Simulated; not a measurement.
# MoPb: a trial structure relaxed, part 4 of 4

Aim: relax MoPb from this start, CrB type (Cmcm, No. 63), and see where it ends.

DFT PBE, scalar-relativistic, plane waves, PAW.

## (6) Variant: xc_grid 2, hubbard.sites [{species: Mo, l: d, u_eff: 2.0}], hubbard.double_counting fll

input.yaml

```yaml
crystal:
  lattice:
    - [1.7885378846, -5.3713912262, 0.0]
    - [1.7885378846, 5.3713912262, 0.0]
    - [0.0, 0.0, 4.4431051732]
  atoms:
    - { symbol: Mo, position: [0.9369733887, 0.0630266113, 0.75] }
    - { symbol: Mo, position: [0.0630266113, 0.9369733887, 0.25] }
    - { symbol: Pb, position: [0.6567944458, 0.3432055542, 0.75] }
    - { symbol: Pb, position: [0.3432055542, 0.6567944458, 0.25] }
basis:
  ecutwfc: 420
  xc_grid: 2
kpoints:
  mp_grid: { grid: [14, 14, 10] }
hamiltonian:
  xc: pbe
  hubbard: { sites: [{ species: Mo, l: d, u_eff: 2.0 }], double_counting: fll }
scf:
  occupations: { method: gaussian, width: 0.1 }
output:
  forces: true
  eigenvalues: true
  stress: true
```

Run with:

```bash
dft run input.yaml --threads 1 --pin off --max-ram 2560MiB --backend cpu --events-out ev --progress --plain --runs-dir out
```

The log of the run:

```text
Warning: RAYON_NUM_THREADS=1 ignored (pool sized by the plan → 1); use --threads N
Mo: projections on atomic orbitals take those of the free atom [Ar 3d10] 4s2 4p6 4d5 5s1, of charge +0.00 (hamiltonian.pseudopotentials.projection_atoms); the dataset's partial waves leave at most 6.0e-6 of an orbital's norm unspanned inside its sphere
Pb: projections on atomic orbitals take those of the free atom [Xe 4f14] 5d10 6s2 6p2, of charge +0.00 (hamiltonian.pseudopotentials.projection_atoms); the dataset's partial waves leave at most 2.1e-5 of an orbital's norm unspanned inside its sphere
Engine: dft, aarch64-unknown-linux-gnu
Pseudopotentials: kind: paw
Pseudopotential: Mo, paw, valence charge 14, recommended cutoff 420 eV (normal), Mo.paw
Pseudopotential: Pb, paw, valence charge 14, recommended cutoff 420 eV (normal), Pb.paw
Functional definition: PBE
  parameter kappa = 0.804
  parameter beta = 0.06672455060314922
  exchange = pbe_x(kappa = kappa, mu = beta*pi^2/3)
  correlation = pbe_c(beta = beta)
Crystal: 4 atoms, lattice volume = 85.369 Å³
Basis set: ecut = 420 eV, 1655 PW (Γ), exchange–correlation on 80×80×60 points (8 copies of the dense FFT grid, shifted against one another)
Bands: 34, of which v1, the nominal top of the filled ones, is band 28 counted from 1 (27 counted from 0)
Symmetry: 8 space group operations
Space group: Cmcm (ITA 63), of the structure as read, at distance tolerance 4.4e-5 Å
k-points: 342 of 1960
Non-local potential: Mo, projectors of the file, l = 0: 3, l = 1: 2, l = 2: 2, l = 3: 1
Non-local potential: Pb, projectors of the file, l = 0: 2, l = 1: 2, l = 2: 2, l = 3: 2
PAW form: soft (Blöchl's): semilocal exchange-correlation on the pseudo side does not see the compensation charge
PAW one-centre angular grid: Mo, 590 points (default); XC on 64 Gauss nodes
PAW one-centre angular grid: Pb, 590 points (default); XC on 64 Gauss nodes
Initial density: superposition of atomic densities (chi_scale 0.1, normalization cell, long waves of neutral atoms under a Hubbard term (reshape's long-wave potential 0.00 eV rms, cloud 3.00 Å wide))
Initial wavefunctions: pseudopotential atomic-orbital guess
Functional: x = pbe(κ = 0.804, μ = 0.2195149727645171), c = pbe(β = 0.06672455060314922)
SCF iter   1: F=—  HF=-33718.331510 eV  |F-HF|=—  |Δ(HF+E_count)|=         —  Δρ=5.31e-2  dr2=3.01e0  ethr=3.10e-3  ⟨swp⟩=6.6  Hψ=48608  notcnv=0
preconditioner: auto → Kerker (q_TF=auto, 2.543 Å⁻¹)  [metal: Δε(μ)=0.007 eV  Ē_g=11.516 eV  σ=0.100 eV  W_gap=0.04  n_scr=26 (ndim 8)  ℏωp=25.4 eV  f_vac=0.000  D(μ)=1.98/eV (n_scr^D=12)]
SCF iter   2: F=—  HF=-33717.778473 eV  |F-HF|=—  |Δ(HF+E_count)|=   5.53e-1  Δρ=3.00e-2  dr2=1.13e0  ethr=3.10e-3  ⟨swp⟩=2.7  Hψ=22466  notcnv=0  defer=453
SCF iter   3: F=—  HF=-33717.555135 eV  |F-HF|=—  |Δ(HF+E_count)|=   2.23e-1  Δρ=7.56e-3  dr2=6.59e-2  ethr=2.03e-3  ⟨swp⟩=3.6  Hψ=21953  notcnv=0  defer=453
SCF iter   4: F=—  HF=-33717.547916 eV  |F-HF|=—  |Δ(HF+E_count)|=   7.22e-3  Δρ=1.82e-3  dr2=3.34e-3  ethr=1.18e-4  ⟨swp⟩=2.0  Hψ=14937  notcnv=0  defer=450
SCF iter   5: F=—  HF=-33717.548034 eV  |F-HF|=—  |Δ(HF+E_count)|=   1.18e-4  Δρ=5.95e-4  dr2=3.61e-4  ethr=5.96e-6  ⟨swp⟩=2.3  Hψ=16439  notcnv=0  defer=450
SCF iter   6: F=—  HF=-33717.548065 eV  |F-HF|=—  |Δ(HF+E_count)|=   3.11e-5  Δρ=1.79e-4  dr2=4.09e-5  ethr=6.45e-7  ⟨swp⟩=2.0  Hψ=14655  notcnv=0  defer=450
SCF iter   7: F=—  HF=-33717.548069 eV  |F-HF|=—  |Δ(HF+E_count)|=   4.02e-6  Δρ=5.15e-5  dr2=2.49e-6  ethr=7.30e-8  ⟨swp⟩=2.3  Hψ=15975  notcnv=0  defer=450
SCF iter   8: F=—  HF=-33717.548069 eV  |F-HF|=—  |Δ(HF+E_count)|=   2.97e-8  Δρ=1.39e-5  dr2=1.67e-7  ethr=4.45e-9  ⟨swp⟩=2.0  Hψ=18047  notcnv=0  defer=450
SCF iter   9: F=-33717.548069 eV  HF=-33717.548069 eV  |F-HF|=5.36e-9  |Δ(HF+E_count)|=   2.94e-8  Δρ=3.89e-6  dr2=1.63e-8  ethr=1.79e-10  ⟨swp⟩=10.7  Hψ=52843  notcnv=0
SCF 1 converged in 9 iterations: F = -33717.548069 eV  dr2 = 1.63e-8
SCF converged after 9 iterations
Free energy (F): -33717.548069 eV
Harris-Foulkes:  -33717.548069 eV  (|F-HF|=5.36e-9)
Internal energy: -33717.537849 eV  (E = F + TS)
E sigma→0 (E₀):  -33717.542959 eV
Entropy (-TS):   -0.010220 eV (-2.555 meV/atom)
Fermi energy:    15.283570 eV
--- Per-component energies (eV) ---
  E_band       = -196.911801
  E_kinetic    = 1466.622617
  E_local      = -3795.673307  (includes V_loc(G=0)·N_el)
  E_nonlocal   = 990.452382
  E_hartree    = 1418.273691
  E_xc         = -805.482055
  E_vxc        = -719.797138  (∫ρ·V_xc dr)
  E_hubbard    = 4.804493  (on-site DFT+U / exact-exchange correction)
  E_vhub       = -1.132385  (the Hubbard potential's part of the band-sum identity)
  E_paw        = -27224.021973  (= ΣΔE_a)
  E_vpaw       = -973.927649  (= ΣTr[D̂ρ^β])
  E_aug_tail   = 0.000209  (compensation charges beyond the density's cutoff)
  E_ewald      = -5772.513906
  E_smearing   = -0.010220  (= −TS)
  E_closure    = 0.000000  (closes the sum)
  Σ components = -33717.548069   (vs F -33717.548069, Δ=0.00e0)
--- Forces (eV/Å), atoms counted from 1 ---
  atom   1  Mo     0.00000000    -0.09214642     0.00000000
  atom   2  Mo     0.00000000     0.09214642     0.00000000
  atom   3  Pb     0.00000000     0.00831577     0.00000000
  atom   4  Pb     0.00000000    -0.00831577     0.00000000
  max |Σ_I F_I| component: 0.00e0 eV/Å
--- Stress (GPa, compression-positive) ---
       -0.346039       0.000000       0.000000
        0.000000       0.249097       0.000000
        0.000000       0.000000       0.261428
  P = ⅓ Tr σ = 0.0548 GPa (0.548 kbar)
--- Band table (eV; the first three rows and the last of 342) ---
  k-point 0: bands = ["-45.3529", "-45.1644", "-19.8509", "-19.5005", "-19.4606", "-19.3322", "-19.2078", "-18.8746", "-1.2996", "-1.2390", "-1.2309", "-1.2132", "-1.2111", "-1.1467", "-1.0840", "-1.0802", "-1.0475", "-0.9945", "4.2411", "7.5033", "11.5255", "13.0580", "13.3746", "14.2094", "14.3958", "14.4197", "14.4603", "14.8559", "14.9789", "15.5516", "16.8615", "17.2525", "18.0540", "20.2422"]
  k-point 1: bands = ["-45.3484", "-45.1693", "-19.8457", "-19.4964", "-19.4747", "-19.3364", "-19.1950", "-18.8781", "-1.2960", "-1.2475", "-1.2146", "-1.2136", "-1.2099", "-1.1549", "-1.0834", "-1.0760", "-1.0477", "-1.0007", "4.3205", "7.4490", "11.5968", "12.9802", "13.3632", "13.8885", "14.0018", "14.5128", "14.6881", "14.9095", "14.9132", "15.5909", "17.1411", "17.2251", "18.0072", "20.1827"]
  k-point 2: bands = ["-45.3355", "-45.1835", "-19.8291", "-19.5138", "-19.4846", "-19.3485", "-19.1594", "-18.8899", "-1.2894", "-1.2440", "-1.2197", "-1.2071", "-1.1877", "-1.1702", "-1.0936", "-1.0613", "-1.0478", "-1.0175", "4.5541", "7.2739", "11.7986", "12.6348", "13.2970", "13.6132", "13.7274", "14.3197", "14.5245", "14.7013", "15.4660", "15.6254", "16.9522", "17.8400", "17.8767", "19.4559"]
  k-point 341: bands = ["-45.2608", "-45.2608", "-19.7018", "-19.7018", "-19.4167", "-19.4167", "-18.9948", "-18.9948", "-1.2466", "-1.2466", "-1.2092", "-1.2092", "-1.1401", "-1.1401", "-1.1227", "-1.1227", "-1.0404", "-1.0404", "6.3825", "6.3825", "10.4191", "10.4191", "13.2589", "13.2589", "14.0933", "14.0933", "14.1907", "14.1907", "16.4536", "16.4536", "17.4682", "17.4682", "20.6924", "20.6924"]
Occupation matrices written to <dir>
```

Wall time 88 s (1 thread of Arm Neoverse V1, shared host); peak memory 1.6 GiB.

```tsv
run	ending	energy change	pressure (GPa)	gap (eV)	force (eV/Å)	cycles	time
step 5	converged	0	0.0	0.00	0.00	-	6.6 min
variant	converged	+1.21 eV/atom (U changed: no physical gain or loss)	0.1	0.00	0.09	9	88 s
```

Changing the Hubbard U moves the energy by +1.21 eV/atom, and the largest force goes from 0.00 to 0.09 eV/Å. The U term adds an energy of its own, so the shift says nothing about which run is better.

## (7) Results

What follows sums up all 4 parts. Changes of volume or cell count from the first structure of part 1.

Formation energies count from the elements, computed with the same settings in runs not shown here.

```
                          quantity                                                                       value
               cell (conventional)  a = 3.577 Å, b = 10.743 Å, c = 4.443 Å, α = 90.00°, β = 90.00°, γ = 90.00°
                       space group                                                               Cmcm (No. 63)
                            volume                                                               21.34 Å³/atom
                   gap on the mesh                                                                none (metal)
formation energy from the elements                                                              +0.620 eV/atom
```

What this shows: The space group stayed Cmcm, and from the first guess the volume went from 22.38 to 21.34 Å³/atom. The formation energy of +0.62 eV/atom is positive, so the elements lie lower than this structure; another structure of the compound can lie lower. The runs treat Pb without spin-orbit coupling.
